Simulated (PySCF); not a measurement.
# FeCl₄−: ligand-field states

Aim: compute the ligand-field states of FeCl₄−.

Computed with PySCF 2.14.0 and routines of our own; the level stands in each step. Atoms count from 0.

## Step 1: The system as given

5 atoms, charge -1, states of the metal's open shell are computed; geometry from: model geometry, bond lengths from ionic radii.

## Step 2: Ligand-field states: state-averaged CASSCF

What the job is given:

```
{"job": {"kind": "lf", "basis": {"metal": "x2c-TZVPall", "ligand": "x2c-SVPall"}, "nevpt": true}, "charge": -1, "metal": "Fe", "open_shell": "d5"}
Fe     0.000000     0.000000     0.000000
Cl     1.290378     1.290378     1.290378
Cl    -1.290378    -1.290378     1.290378
Cl    -1.290378     1.290378    -1.290378
Cl     1.290378    -1.290378    -1.290378
```

Method: state-averaged CASSCF of the metal d shell, SC-NEVPT2 on the averaged canonical orbitals, state-interaction spin-orbit coupling.

Run with:

```sh
> OMP_NUM_THREADS=1 python lf_run.py task.json out
```

The driver reads the jobs from task.json and runs them one after another.

The log of the run:

```text
basis functions 120, electrons 95, active (5e, 5o)
stage 1: DIIS on the effective Fock matrix, level shift 0.30
cycle   1  E = -3108.0258253514  dE = -3.108e+03  max|g| = 3.294e+00
cycle   2  E = -3112.9385022904  dE = -4.913e+00  max|g| = 1.382e+00
cycle   3  E = -3114.2599068233  dE = -1.321e+00  max|g| = 8.873e-01
cycle   4  E = -3113.9710523775  dE =  2.889e-01  max|g| = 5.903e-01
cycle   5  E = -3113.8599249972  dE =  1.111e-01  max|g| = 7.286e-01
cycle   6  E = -3113.6625292312  dE =  1.974e-01  max|g| = 8.038e-01
cycle   7  E = -3114.4118409384  dE = -7.493e-01  max|g| = 1.116e-01
cycle   8  E = -3114.4107853014  dE =  1.056e-03  max|g| = 6.696e-02
cycle   9  E = -3114.2969160351  dE =  1.139e-01  max|g| = 3.213e-01
cycle  10  E = -3113.5766800812  dE =  7.202e-01  max|g| = 6.931e-01
cycle  11  E = -3112.1909910170  dE =  1.386e+00  max|g| = 1.349e+00
cycle  12  E = -3110.5408620188  dE =  1.650e+00  max|g| = 1.739e+00
cycle  13  E = -3109.3632419153  dE =  1.178e+00  max|g| = 2.166e+00
cycle  14  E = -3108.8938098836  dE =  4.694e-01  max|g| = 2.259e+00
cycle  15  E = -3108.9532863515  dE = -5.948e-02  max|g| = 2.237e+00
stage 2: quasi-Newton rotations from the point of smallest gradient
cycle  17  E = -3114.4258086730  dE = -1.502e-02  max|g| = 1.943e-02
cycle  18  E = -3114.4275250643  dE = -1.716e-03  max|g| = 1.202e-02
cycle  19  E = -3114.4275898333  dE = -6.477e-05  max|g| = 1.012e-02
cycle  20  E = -3114.4276602816  dE = -7.045e-05  max|g| = 1.943e-03
cycle  21  E = -3114.4276626935  dE = -2.412e-06  max|g| = 4.782e-04
cycle  22  E = -3114.4276629323  dE = -2.387e-07  max|g| = 1.115e-04
cycle  23  E = -3114.4276629570  dE = -2.471e-08  max|g| = 2.194e-05
cycle  24  E = -3114.4276629582  dE = -1.191e-09  max|g| = 5.428e-06
converged average energy = -3114.4276629582

 mult deg   label        CASSCF/cm-1   NEVPT2/cm-1
   6   1   6A1                 0.0           0.0
   4   3   4T1             28705.2       23183.6
   4   3   4T2             30207.4       26947.1
   4   2   4E              31272.8       28653.5
   4   1   4A1             31262.4       28871.3
   4   3   4T2             37427.4       31602.5
   2   3   2T2             40760.5       32448.8
   4   2   4E              39276.7       34677.8
   4   3   4T1             38561.9       36350.0
   2   1   2A2             41854.5       36364.1
   2   3   2T1             42745.2       37721.2
   2   3   2T2             43032.7       38619.7
   2   2   2E              43508.2       39735.1
   2   3   2T2             47521.5       41539.7
   2   2   2E              48718.1       41702.2
   2   1   2A1             44546.3       41931.4
   2   3   2T1             50638.3       43902.3
   4   3   4T1             51579.3       44964.0
   2   3   2T2             52510.2       46753.7
   4   1   4A2             54157.1       47457.8
   2   3   2T1             54078.4       48591.0
   4   3   4T2             53962.3       48652.6
   2   1   2A2             52655.2       48659.3
   2   1   2A1             55663.4       48915.3
   2   2   2E              55071.6       49514.8
   2   3   2T1             55742.9       51071.5
   2   3   2T2             59356.2       52346.9
   2   3   2T2             57180.1       52422.8
   2   2   2E              57580.4       52835.4
   2   3   2T1             57905.2       53622.1
   2   3   2T1             61052.9       54219.9
   2   1   2A2             61466.6       55087.3
   2   1   2A1             66530.6       56977.4
   2   3   2T2             61176.2       58550.8
   2   2   2E              74179.3       64153.7
   2   3   2T2             74899.1       65398.1
   2   2   2E              81885.4       70616.3
   2   3   2T1             81910.4       71253.8
   2   1   2A1             82369.8       72530.2
   2   3   2T2             82601.6       72571.9
   2   3   2T1            100182.5       84641.8
   2   2   2E             107847.9       91041.0
   2   3   2T2            108897.8       92244.6

spin-orbit levels / cm-1
      0.00  x6  6A1 1.00
  23163.02  x4  4T1 1.00
  23165.51  x2  4T1 1.00
  23175.00  x2  4T1 0.99
  23191.03  x4  4T1 1.00
  26888.17  x2  4T2 1.00
  26889.90  x4  4T2 1.00
  26980.94  x4  4T2 1.00
  27025.95  x2  4T2 1.00
  28643.17  x2  4E 1.00
  28649.37  x4  4E 1.00
  28655.95  x2  4E 1.00
  28867.07  x4  4A1 1.00
  31353.43  x2  4T2 0.99
  31465.10  x4  4T2 0.97
  31702.67  x4  4T2 0.99
  31744.16  x2  4T2 1.00
  32335.89  x4  2T2 0.97
  32758.52  x2  2T2 0.98
```

Run time: 11 s. Hardware: 1 thread of Arm Neoverse V1, shared host; peak memory 0.31 GiB.

From this job:

```csv
quantity,value
spin-orbit constant ζ,400 cm⁻¹
```

Powder susceptibility:

```csv
T (K),χT (cm³ K/mol),μ(eff)
2,4.385,5.92
5,4.385,5.92
10,4.385,5.92
20,4.385,5.92
30,4.385,5.92
50,4.385,5.92
75,4.385,5.92
100,4.385,5.92
150,4.385,5.92
200,4.385,5.92
250,4.385,5.92
300,4.385,5.92
```

Orbitals, density, ELF and potential are computed afterwards from the orbital file.

The spin density lies nearest to Fe0 91 %.

## Step 3: Ligand-field states: state-averaged CASSCF (angle to the S4 axis at 45°)

What the job is given:

```
{"job": {"kind": "lf", "basis": {"metal": "x2c-TZVPall", "ligand": "x2c-SVPall"}, "nevpt": true, "reuse": true}, "charge": -1, "metal": "Fe", "open_shell": "d5"}
Fe     0.000000     0.000000     0.000000
Cl     1.117500     1.117500     1.580384
Cl    -1.117500    -1.117500     1.580384
Cl    -1.117500     1.117500    -1.580384
Cl     1.117500    -1.117500    -1.580384
```

Level: state-averaged CASSCF of the metal d shell, SC-NEVPT2 on the averaged canonical orbitals, state-interaction spin-orbit coupling.

The log of the run:

```text
basis functions 120, electrons 95, active (5e, 5o)
start from the orbitals of the previous structure
stage 1: DIIS on the effective Fock matrix, level shift 0.30
cycle   1  E = -3112.5533097377  dE = -3.113e+03  max|g| = 2.869e+00
cycle   2  E = -3113.9373640069  dE = -1.384e+00  max|g| = 6.628e-01
cycle   3  E = -3114.2178289531  dE = -2.805e-01  max|g| = 5.508e-01
cycle   4  E = -3113.5300783638  dE =  6.878e-01  max|g| = 8.346e-01
cycle   5  E = -3112.6463049097  dE =  8.838e-01  max|g| = 1.111e+00
cycle   6  E = -3111.4685155170  dE =  1.178e+00  max|g| = 1.595e+00
cycle   7  E = -3109.4086995264  dE =  2.060e+00  max|g| = 2.148e+00
cycle   8  E = -3109.1567273086  dE =  2.520e-01  max|g| = 2.122e+00
cycle   9  E = -3109.7100422437  dE = -5.533e-01  max|g| = 1.867e+00
cycle  10  E = -3110.6612388978  dE = -9.512e-01  max|g| = 1.670e+00
cycle  11  E = -3111.7203635983  dE = -1.059e+00  max|g| = 1.592e+00
cycle  12  E = -3112.4537596525  dE = -7.334e-01  max|g| = 1.111e+00
cycle  13  E = -3112.7888334885  dE = -3.351e-01  max|g| = 1.024e+00
cycle  14  E = -3113.0841710066  dE = -2.953e-01  max|g| = 7.471e-01
cycle  15  E = -3113.6658269423  dE = -5.817e-01  max|g| = 6.038e-01
stage 2: quasi-Newton rotations from the point of smallest gradient
cycle  18  E = -3114.3309082950  dE = -1.131e-01  max|g| = 3.026e-01
cycle  19  E = -3114.3804176011  dE = -4.951e-02  max|g| = 1.137e-01
cycle  20  E = -3114.3991675382  dE = -1.875e-02  max|g| = 5.431e-02
cycle  21  E = -3114.4063733503  dE = -7.206e-03  max|g| = 3.721e-02
cycle  22  E = -3114.4072994103  dE = -9.261e-04  max|g| = 7.384e-03
cycle  23  E = -3114.4076334718  dE = -3.341e-04  max|g| = 6.132e-03
cycle  24  E = -3114.4076685003  dE = -3.503e-05  max|g| = 1.761e-03
cycle  25  E = -3114.4076777065  dE = -9.206e-06  max|g| = 1.297e-03
cycle  26  E = -3114.4076799763  dE = -2.270e-06  max|g| = 5.116e-04
cycle  27  E = -3114.4076803984  dE = -4.221e-07  max|g| = 9.174e-05
cycle  28  E = -3114.4076804222  dE = -2.380e-08  max|g| = 3.991e-05
cycle  29  E = -3114.4076804297  dE = -7.527e-09  max|g| = 1.838e-05
cycle  30  E = -3114.4076804309  dE = -1.201e-09  max|g| = 9.257e-06
converged average energy = -3114.4076804309

 mult deg   label        CASSCF/cm-1   NEVPT2/cm-1
   6   1   6A1                 0.0           0.0
   4   2   4E              27240.8       20364.9
   4   2   4E              28940.4       24164.6
   2   1   2B2             38407.0       27024.2
   4   1   4A2             30667.3       27042.8
   4   1   4B2             30305.2       27666.3
   4   1   4B1             30849.9       28116.8
   4   2   4E              35205.6       28458.8
   4   1   4A1             31043.2       28534.4
   4   1   4A1             31497.2       29040.4
   2   1   2B1             39545.5       30317.6
   4   1   4A2             36858.3       33343.9
   4   1   4B2             38402.5       33677.8
   2   2   2E              41011.3       33777.4
   4   1   4B1             38906.3       34285.3
   4   1   4A1             39253.5       34648.5
   2   2   2E              41742.5       35247.5
   2   2   2E              41890.9       36011.7
   2   2   2E              46359.7       38141.1
   4   2   4E              40590.8       39084.1
   2   1   2A1             43190.7       39108.4
   2   2   2E              48157.2       39736.4
   2   1   2B1             43517.2       40344.2
   2   1   2B2             43549.7       40443.2
   2   1   2A2             44009.7       40760.4
   2   1   2B2             47207.8       41731.9
   2   1   2B1             47810.4       41855.4
   2   1   2A1             44458.1       41911.5
   2   1   2A1             49592.9       43199.4
   4   1   4A2             50639.4       43563.6
   2   2   2E              51283.1       44192.7
   2   1   2A2             51307.0       45399.2
   4   1   4B2             53168.6       46457.9
   2   1   2A1             53948.7       46794.3
   2   1   2B1             52035.3       47009.6
   2   1   2B2             52862.1       47422.7
   4   2   4E              53006.6       47537.6
   4   1   4B1             54271.3       47606.4
   2   1   2A2             53813.3       48445.9
   2   1   2A1             54654.0       48453.0
   2   1   2B1             54888.4       49279.8
   2   2   2E              56256.6       49285.4
   2   1   2B2             55183.9       49878.8
   2   1   2A1             56179.9       50012.8
   2   1   2A2             55220.1       50370.4
   4   2   4E              54984.4       50733.7
   2   2   2E              57833.3       50880.6
   2   1   2A2             56515.9       50892.5
   2   2   2E              55485.8       51986.5
   2   1   2B2             59195.3       52715.4
   2   1   2A2             60301.5       53050.0
   2   1   2B1             58968.4       53117.0
   2   2   2E              57160.6       53919.8
   2   2   2E              59791.8       55668.5
   2   1   2A1             65470.7       55845.5
   2   2   2E              59615.6       56322.1
   2   2   2E              63138.1       58261.6
   2   1   2B1             63433.8       60014.1
   2   1   2B2             64418.0       62185.9
   2   1   2B1             73681.1       63776.1

spin-orbit levels / cm-1
      0.00  x2  6A1 1.00
      0.50  x2  6A1 1.00
      0.75  x2  6A1 1.00
  20288.31  x2  4E 0.99
  20341.42  x2  4E 1.00
  20378.07  x2  4E 1.00
  20421.15  x2  4E 1.00
  24040.59  x2  4E 1.00
  24119.67  x2  4E 1.00
  24192.56  x2  4E 0.99
  24269.22  x2  4E 0.99
  27007.96  x2  4A2 0.68 2B2 0.29
  27036.56  x2  4A2 0.99
  27046.80  x2  2B2 0.67 4A2 0.31
  27646.91  x2  4B2 0.97
  27663.93  x2  4B2 1.00
  28053.72  x2  4B1 0.63 4E 0.36
  28109.25  x2  4B1 0.99
  28177.47  x2  4E 0.68 4B1 0.29
  28334.69  x2  4E 0.84 4A1 0.08 4B1 0.07
  28485.74  x2  4A1 0.67 4E 0.32
  28548.47  x2  4A1 0.92 4E 0.07
  28598.16  x2  4E 0.68 4A1 0.30
  28820.30  x2  4E 0.97
  29025.79  x2  4A1 1.00
  29047.57  x2  4A1 0.99
  30391.02  x2  2B1 0.98
  33214.61  x2  4A2 0.91 4A1 0.08
  33338.45  x2  4A2 0.97
  33549.58  x2  4B2 0.51 2E 0.46
```

Run time: 8.7 s. Hardware: 1 thread of Arm Neoverse V1, shared host; peak memory 0.31 GiB.

From this job:

```csv
quantity,value
spin-orbit constant ζ,399 cm⁻¹
```

Powder susceptibility:

```csv
T (K),χT (cm³ K/mol),μ(eff)
2,4.372,5.91
20,4.385,5.92
100,4.385,5.92
300,4.385,5.92
```

## Step 4: Ligand-field states: state-averaged CASSCF (angle to the S4 axis at 50°)

What the job is given:

```
{"job": {"kind": "lf", "basis": {"metal": "x2c-TZVPall", "ligand": "x2c-SVPall"}, "nevpt": true, "reuse": true}, "charge": -1, "metal": "Fe", "open_shell": "d5"}
Fe     0.000000     0.000000     0.000000
Cl     1.210644     1.210644     1.436630
Cl    -1.210644    -1.210644     1.436630
Cl    -1.210644     1.210644    -1.436630
Cl     1.210644    -1.210644    -1.436630
```

Method: state-averaged CASSCF of the metal d shell, SC-NEVPT2 on the averaged canonical orbitals, state-interaction spin-orbit coupling.

The log of the run:

```text
basis functions 120, electrons 95, active (5e, 5o)
start from the orbitals of the previous structure
stage 1: DIIS on the effective Fock matrix, level shift 0.30
cycle   1  E = -3113.8182287305  dE = -3.114e+03  max|g| = 1.426e+00
cycle   2  E = -3113.7142152085  dE =  1.040e-01  max|g| = 7.141e-01
cycle   3  E = -3113.7404009131  dE = -2.619e-02  max|g| = 1.225e+00
cycle   4  E = -3114.2646193540  dE = -5.242e-01  max|g| = 3.266e-01
cycle   5  E = -3113.8414422819  dE =  4.232e-01  max|g| = 6.657e-01
cycle   6  E = -3112.2314086959  dE =  1.610e+00  max|g| = 1.361e+00
cycle   7  E = -3110.9252222961  dE =  1.306e+00  max|g| = 1.842e+00
cycle   8  E = -3110.0520774932  dE =  8.731e-01  max|g| = 1.827e+00
cycle   9  E = -3109.7979613895  dE =  2.541e-01  max|g| = 2.056e+00
cycle  10  E = -3109.7685790026  dE =  2.938e-02  max|g| = 2.226e+00
cycle  11  E = -3110.0503413159  dE = -2.818e-01  max|g| = 2.043e+00
cycle  12  E = -3110.3097584202  dE = -2.594e-01  max|g| = 1.904e+00
cycle  13  E = -3110.5523033646  dE = -2.425e-01  max|g| = 1.768e+00
cycle  14  E = -3110.7935728667  dE = -2.413e-01  max|g| = 1.661e+00
cycle  15  E = -3111.6786827113  dE = -8.851e-01  max|g| = 1.404e+00
stage 2: quasi-Newton rotations from the point of smallest gradient
cycle  18  E = -3114.3606552654  dE = -9.604e-02  max|g| = 1.262e-01
cycle  19  E = -3114.3835066005  dE = -2.285e-02  max|g| = 1.660e-01
cycle  20  E = -3114.4194972494  dE = -3.599e-02  max|g| = 4.051e-02
cycle  21  E = -3114.4231988260  dE = -3.702e-03  max|g| = 1.586e-02
cycle  22  E = -3114.4235087880  dE = -3.100e-04  max|g| = 6.472e-03
cycle  23  E = -3114.4236185603  dE = -1.098e-04  max|g| = 2.404e-03
cycle  24  E = -3114.4236253383  dE = -6.778e-06  max|g| = 1.319e-03
cycle  25  E = -3114.4236273769  dE = -2.039e-06  max|g| = 3.096e-04
cycle  26  E = -3114.4236275280  dE = -1.511e-07  max|g| = 1.791e-04
cycle  27  E = -3114.4236275902  dE = -6.227e-08  max|g| = 4.197e-05
cycle  28  E = -3114.4236275927  dE = -2.431e-09  max|g| = 2.456e-05
cycle  29  E = -3114.4236275941  dE = -1.448e-09  max|g| = 5.307e-06
converged average energy = -3114.4236275941

 mult deg   label        CASSCF/cm-1   NEVPT2/cm-1
   6   1   6A1                 0.0           0.0
   4   2   4E              28035.3       21953.5
   4   1   4A2             29817.2       25255.5
   4   2   4E              29770.0       25938.3
   4   1   4B2             30404.2       27598.3
   4   1   4B1             31112.8       28445.4
   4   1   4A1             31185.2       28716.0
   4   1   4A1             31419.0       28908.9
   2   1   2B2             39661.2       29979.5
   4   2   4E              36452.7       30484.8
   4   1   4B2             38118.0       32887.8
   2   2   2E              41115.0       33392.5
   2   1   2B1             41149.9       34461.7
   4   1   4B1             39164.6       34557.5
   4   1   4A1             39298.5       34697.5
   4   1   4A2             37645.7       34820.5
   2   2   2E              42234.3       36595.4
   4   2   4E              39540.3       37439.5
   2   2   2E              42603.1       37644.8
   2   1   2A2             43550.1       39505.4
   2   1   2B1             43447.0       39769.6
   2   1   2B2             43426.2       39797.8
   2   1   2A1             43555.4       39947.4
   2   2   2E              47186.3       40471.2
   2   1   2B1             48188.3       41520.4
   2   1   2B2             47385.4       41651.6
   2   1   2A1             44536.4       41946.0
   2   2   2E              49687.6       42248.7
   2   1   2A1             49279.7       42532.7
   4   1   4A2             51149.7       44287.2
   2   1   2A2             51242.2       45172.5
   4   2   4E              52073.5       45806.7
   2   2   2E              52112.0       45912.2
   4   1   4B2             53296.6       47103.8
   2   1   2B2             52822.6       47286.3
   4   1   4B1             54191.6       47509.3
   2   1   2B1             52454.0       48064.2
   2   1   2A2             54065.3       48528.6
   2   1   2A1             54802.7       48763.2
   2   1   2B1             55014.6       49401.9
   2   1   2A1             55632.8       49421.4
   4   2   4E              54460.4       49675.2
   2   2   2E              54503.9       49704.2
   2   1   2A1             56371.9       50584.3
   2   1   2A2             55532.5       50763.7
   2   1   2B2             56145.8       51205.8
   2   2   2E              56048.5       51248.3
   2   1   2A2             57072.7       52168.2
   2   2   2E              57297.9       52386.2
   2   2   2E              59339.6       52479.7
   2   1   2B2             59400.2       52787.8
   2   2   2E              58246.1       53427.6
   2   1   2A2             60580.6       53437.9
   2   1   2B1             58694.5       53961.4
   2   2   2E              61830.1       55797.8
   2   1   2B1             61937.8       56472.8
   2   1   2A1             66208.5       56612.9
   2   2   2E              60372.0       58033.2
   2   1   2B2             62819.8       60206.7
   2   1   2B1             74014.7       64103.3

spin-orbit levels / cm-1
      0.00  x2  6A1 1.00
      0.34  x2  6A1 1.00
      0.51  x2  6A1 1.00
  21919.57  x2  4E 0.99
  21944.18  x2  4E 1.00
  21949.54  x2  4E 1.00
  21971.38  x2  4E 1.00
  25233.92  x2  4A2 0.99
  25248.79  x2  4A2 0.99
  25848.52  x2  4E 1.00
  25908.23  x2  4E 0.99
  25963.17  x2  4E 0.99
  26017.44  x2  4E 1.00
  27592.87  x2  4B2 1.00
  27597.53  x2  4B2 1.00
  28437.08  x2  4B1 1.00
  28443.70  x2  4B1 1.00
  28707.69  x2  4A1 1.00
  28714.53  x2  4A1 1.00
  28896.17  x2  4A1 1.00
  28913.98  x2  4A1 1.00
  29930.12  x2  2B2 0.77 4E 0.21
  30182.04  x2  4E 0.81 2B2 0.18
  30356.37  x2  4E 0.96
  30578.53  x2  4E 0.99
  30838.49  x2  4E 0.99
  32838.25  x2  4B2 0.98
  32841.16  x2  4B2 0.93 2E 0.06
  33303.74  x2  2E 0.93 4B2 0.06
  33543.11  x2  2E 0.97
```

It took 8.6 s on 1 thread of Arm Neoverse V1, shared host; peak memory 0.31 GiB.

From this job:

```csv
quantity,value
spin-orbit constant ζ,400 cm⁻¹
```

Powder susceptibility:

```csv
T (K),χT (cm³ K/mol),μ(eff)
2,4.379,5.92
20,4.385,5.92
100,4.385,5.92
300,4.385,5.92
```

[end of part 1 of 3]
